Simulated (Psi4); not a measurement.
# InBr3 (indium tribromide): HSE06/def2-SVP (core potential)

Aim: the vertical ionisation energy of InBr3 (indium tribromide) at HSE06/def2-SVP (core potential), from 2 runs. 

The calculation is run with Psi4 1.11.

## (1) The system as given

InBr3 has 4 atoms, charge 0, and is taken as a singlet. SMILES: `[Br][In]([Br])[Br]`. The coordinates come from a PBE0-D4/def2-TZVP relaxation.

Bond lengths: Br1–In2 2.437 Å, In2–Br3 2.437 Å, In2–Br4 2.437 Å. Angles: Br1–In2–Br3 120.0°, Br1–In2–Br4 120.0°, Br3–In2–Br4 120.0°.

## (2) Energy and gradient at HSE06/def2-SVP (core potential)

Input file br3in.xyz:

```xyz
4
Br3In
Br     1.641360    -0.092310     1.799350
In    -0.000040    -0.000010    -0.000050
Br    -1.193050    -2.018380    -0.665900
Br    -0.448270     2.110700    -1.133410
```

Input file run.py:

```python
import psi4

psi4.set_memory('1600 MB')
psi4.set_num_threads(1)
psi4.core.set_output_file('psi4.out', False)

with open('br3in.xyz') as f:
    atoms = ''.join(f.readlines()[2:])
molecule = psi4.geometry('0 1\n' + atoms + 'symmetry c1')

psi4.set_options({
    'basis': 'def2-SVP',
    'puream': True,
    'e_convergence': 1e-09,
    'd_convergence': 1e-08,
    'scf_type': 'pk',
    'dft_radial_points': 99,
    'dft_spherical_points': 590,
})

result, w = psi4.gradient('hse06', return_wfn=True)
psi4.oeprop(w, 'DIPOLE', 'QUADRUPOLE', 'MAYER_INDICES', title='HSE06')
print('gradient / Eh bohr^-1')
print(result.np.round(6))
print(f'energy = {w.energy():.10f} Eh')
for k, v in sorted(psi4.core.scalar_variables().items()):
    print(f'{k:45s} {v:18.10f}')
```

Run with:

```console
$ python run.py
```

psi4.out:

```text
[...]
    !!!  WARNING: ECP capability is in beta. Please check occupations closely.  !!!
[...]
  Running in c1 symmetry.
[...]
  Nuclear repulsion =  939.404246584372117
[...]
  Multiplicity = 1
[...]
  Nalpha       = 63
  Nbeta        = 63
[...]
    Number of basis functions: 122
[...]
   @RKS iter   1: -7909.95302836726205   -4.26153e+00   1.92255e-02 ADIIS/DIIS
[...]
   @RKS iter  10: -7910.87918284526495   -2.63753e-11   5.26090e-09 DIIS
[...]
    Orbital Energies [Eh]
    ---------------------
    Doubly Occupied:
       1A   -483.200071     2A   -483.200066     3A   -483.200061
       4A    -62.625048     5A    -62.625044     6A    -62.625038
       7A    -56.406210     8A    -56.406201     9A    -56.406195
      10A    -56.404001    11A    -56.403990    12A    -56.403985
      13A    -56.403725    14A    -56.403720    15A    -56.403710
      16A     -8.773891    17A     -8.773889    18A     -8.773882
      19A     -6.582933    20A     -6.582930    21A     -6.582924
      22A     -6.574648    23A     -6.574646    24A     -6.574639
      25A     -6.573721    26A     -6.573719    27A     -6.573713
      28A     -4.773411    29A     -3.171902    30A     -3.166213
      31A     -3.166213    32A     -2.666414    33A     -2.666409
      34A     -2.666405    35A     -2.664225    36A     -2.664223
[...]
  @RKS Final Energy: -7910.87918284526495
   => Energetics <=
    Nuclear Repulsion Energy =            939.4042465843721175
    One-Electron Energy =              -12956.6340688741947815
    Two-Electron Energy =                4327.0279847531382984
    DFT Exchange-Correlation Energy =    -220.6773453085803851
    Empirical Dispersion Energy =           0.0000000000000000
    VV10 Nonlocal Energy =                  0.0000000000000000
    Total Energy =                      -7910.8791828452649497
[...]
  -Total Gradient:
     Atom            X                  Y                   Z
    ------   -----------------  -----------------  -----------------
       1       -0.004422643502     0.000249078910    -0.004848361634
       2       -0.000005572969    -0.000005782485    -0.000004505064
       3        0.003223527208     0.005402659680     0.001814952200
       4        0.001187150491    -0.005657365209     0.003022509632
[...]
 Multipole Moments:
 ------------------------------------------------------------------------------------
     Multipole            Electronic (a.u.)      Nuclear  (a.u.)        Total (a.u.)
 ------------------------------------------------------------------------------------
 L = 1.  Multiply by 2.5417464519 to convert [e a0] to [Debye]
 Dipole X            :         -0.0021513            0.0020329           -0.0001184
 Dipole Y            :         -0.0005468            0.0005082           -0.0000386
 Dipole Z            :         -0.0025435            0.0024140           -0.0001294
 Magnitude           :                                                    0.0001796
 L = 2.  Multiply by 1.3450342976 to convert [e a0^2] to [Debye ang]
 Quadrupole XX       :       -597.6545856          539.7421411          -57.9124445
 Quadrupole XY       :       -164.4490464          163.7771715           -0.6718749
[...]
```

On the terminal:

```text
gradient / Eh bohr^-1
[[-4.423e-03  2.490e-04 -4.848e-03]
 [-6.000e-06 -6.000e-06 -5.000e-06]
 [ 3.224e-03  5.403e-03  1.815e-03]
 [ 1.187e-03 -5.657e-03  3.023e-03]]
energy = -7910.8791828453 Eh
CURRENT ENERGY                                  -7910.8791828453
CURRENT REFERENCE ENERGY                        -7910.8791828453
DD SOLVATION ENERGY                                 0.0000000000
DFT FUNCTIONAL TOTAL ENERGY                     -7910.8791828453
DFT TOTAL ENERGY                                -7910.8791828453
DFT VV10 ENERGY                                     0.0000000000
DFT XC ENERGY                                    -220.6773453086
GRID ELECTRONS ALPHA                               62.9999989865
GRID ELECTRONS BETA                                62.9999989865
GRID ELECTRONS TOTAL                              125.9999979729
NUCLEAR REPULSION ENERGY                          939.4042465844
ONE-ELECTRON ENERGY                            -12956.6340688742
PCM POLARIZATION ENERGY                             0.0000000000
PE ENERGY                                           0.0000000000
SCF ITERATION ENERGY                            -7910.8791828453
SCF ITERATIONS                                     10.0000000000
SCF TOTAL ENERGY                                -7910.8791828453
TWO-ELECTRON ENERGY                              4327.0279847531
XC GRID RADIAL POINTS                              99.0000000000
XC GRID SPHERICAL POINTS                          590.0000000000
XC GRID TOTAL POINTS                           217530.0000000000
```

Wall time 61 s (1 thread of Intel Xeon Platinum 8375C at 2.90GHz (Ice Lake), shared host); peak memory 0.96 GiB.

## (3) The doublet cation: the energy at UHSE06/def2-SVP (core potential)

Input file input.in:

```
memory 1.6 GB

molecule mol {
  1 2
  Br
  In 1 r2
  Br 2 r3 1 a3
  Br 2 r4 3 a4 1 d4

  r2 = 2.437325
  r3 = 2.437303
  a3 = 119.99768
  r4 = 2.437317
  a4 = 120.00628
  d4 = -179.99946
  symmetry c1
}

set basis def2-SVP
set reference uks
set puream true
set e_convergence 1e-09
set d_convergence 1e-08
set scf_type pk
set dft_radial_points 99
set dft_spherical_points 590
set maxiter 100

energy_value, wavefunction = energy('hse06', return_wfn=True)
oeprop(wavefunction, 'MAYER_INDICES', 'MULLIKEN_CHARGES', 'LOWDIN_CHARGES')
```

Run with:

```console
$ psi4 -i input.in -o input.out -n 1
```

input.out:

```text
[...]
    !!!  WARNING: ECP capability is in beta. Please check occupations closely.  !!!
[...]
  Running in c1 symmetry.
[...]
  Nuclear repulsion =  939.404210956987868
[...]
  Multiplicity = 2
[...]
  Nalpha       = 63
  Nbeta        = 62
[...]
    Number of basis functions: 122
[...]
   @UKS iter   1: -7909.67846571225800   -4.04432e+00   1.86625e-02 ADIIS/DIIS
[...]
   @UKS iter  20: -7910.49472672007960   -4.00178e-11   6.89479e-09 DIIS
[...]
   @S^2 Observed:                7.534240067E-01
[...]
    Orbital Energies [Eh]
    ---------------------
    Alpha Occupied:
       1A   -483.415388     2A   -483.415375     3A   -483.415370
       4A    -62.839790     5A    -62.839778     6A    -62.839774
       7A    -56.620525     8A    -56.620512     9A    -56.620503
      10A    -56.620393    11A    -56.620379    12A    -56.620374
      13A    -56.617951    14A    -56.617937    15A    -56.617930
      16A     -8.989045    17A     -8.989034    18A     -8.989030
      19A     -6.795821    20A     -6.795810    21A     -6.795807
      22A     -6.794290    23A     -6.794276    24A     -6.794270
      25A     -6.786805    26A     -6.786795    27A     -6.786790
      28A     -4.966199    29A     -3.364115    30A     -3.359497
      31A     -3.359497    32A     -2.881051    33A     -2.881030
      34A     -2.881028    35A     -2.880753    36A     -2.880749
[...]
  @UKS Final Energy: -7910.49472672007960
   => Energetics <=
    Nuclear Repulsion Energy =            939.4042109569878676
    One-Electron Energy =              -12930.3344414134262479
    Two-Electron Energy =                4300.8427191853052136
    DFT Exchange-Correlation Energy =    -220.4072154489454931
    Empirical Dispersion Energy =           0.0000000000000000
    VV10 Nonlocal Energy =                  0.0000000000000000
    Total Energy =                      -7910.4947267200795977
[...]
 Multipole Moments:
 ------------------------------------------------------------------------------------
     Multipole            Electronic (a.u.)      Nuclear  (a.u.)        Total (a.u.)
 ------------------------------------------------------------------------------------
 L = 1.  Multiply by 2.5417464519 to convert [e a0] to [Debye]
 Dipole X            :         -0.0002592            0.0002527           -0.0000065
 Dipole Y            :         -0.0005585            0.0005972            0.0000387
 Dipole Z            :          0.0029987           -0.0031301           -0.0001314
 Magnitude           :                                                    0.0001371
[...]
  Mulliken Charges: (a.u.)
   Center  Symbol    Alpha    Beta     Spin     Total
       1    BR    17.62837 17.26883  0.35953  0.10280
       2    IN    10.11499 10.19333 -0.07834  0.69168
       3    BR    17.62831 17.26893  0.35938  0.10275
       4    BR    17.62833 17.26891  0.35942  0.10276
   Total alpha = 63.00000, Total beta = 62.00000, Total charge =  1.00000
  Lowdin Charges: (a.u.)
   Center  Symbol    Alpha    Beta     Spin     Total
       1    BR    17.52418 17.17113  0.35305  0.30469
       2    IN    10.42753 10.48643 -0.05890  0.08603
[...]
```

It took 56 s on 1 thread of Intel Xeon Platinum 8375C at 2.90GHz (Ice Lake), shared host; peak memory 0.97 GiB.

## (4) Results

At HSE06/def2-SVP (core potential):

| quantity | value |
| --- | --- |
| singlet InBr3: total energy | -7910.87918 Eh |
| singlet InBr3: dipole moment | 0.00 D |
| singlet InBr3: HOMO energy | -8.21 eV |
| singlet InBr3: LUMO energy | -3.28 eV |
| singlet InBr3: HOMO–LUMO gap | 4.93 eV |
| singlet InBr3: largest force on an atom | 0.338 eV/Å |
| doublet cation: total energy | -7910.49473 Eh |
| doublet cation: HOMO energy (highest over α and β) | -13.16 eV |
| doublet cation: LUMO energy (lowest over α and β) | -12.71 eV |
| doublet cation: ⟨S²⟩ | 0.753 |
| vertical ionisation energy (to the doublet cation) | 10.462 eV |

The vertical ionisation energy comes to 10.46 eV (1009 kJ/mol). The largest force (singlet InBr3) is 0.34 eV/Å: the shape isn't a stationary point for this species at this level. −ε(HOMO) before ionisation, 8.21 eV, is 2.25 eV below this ionisation energy.
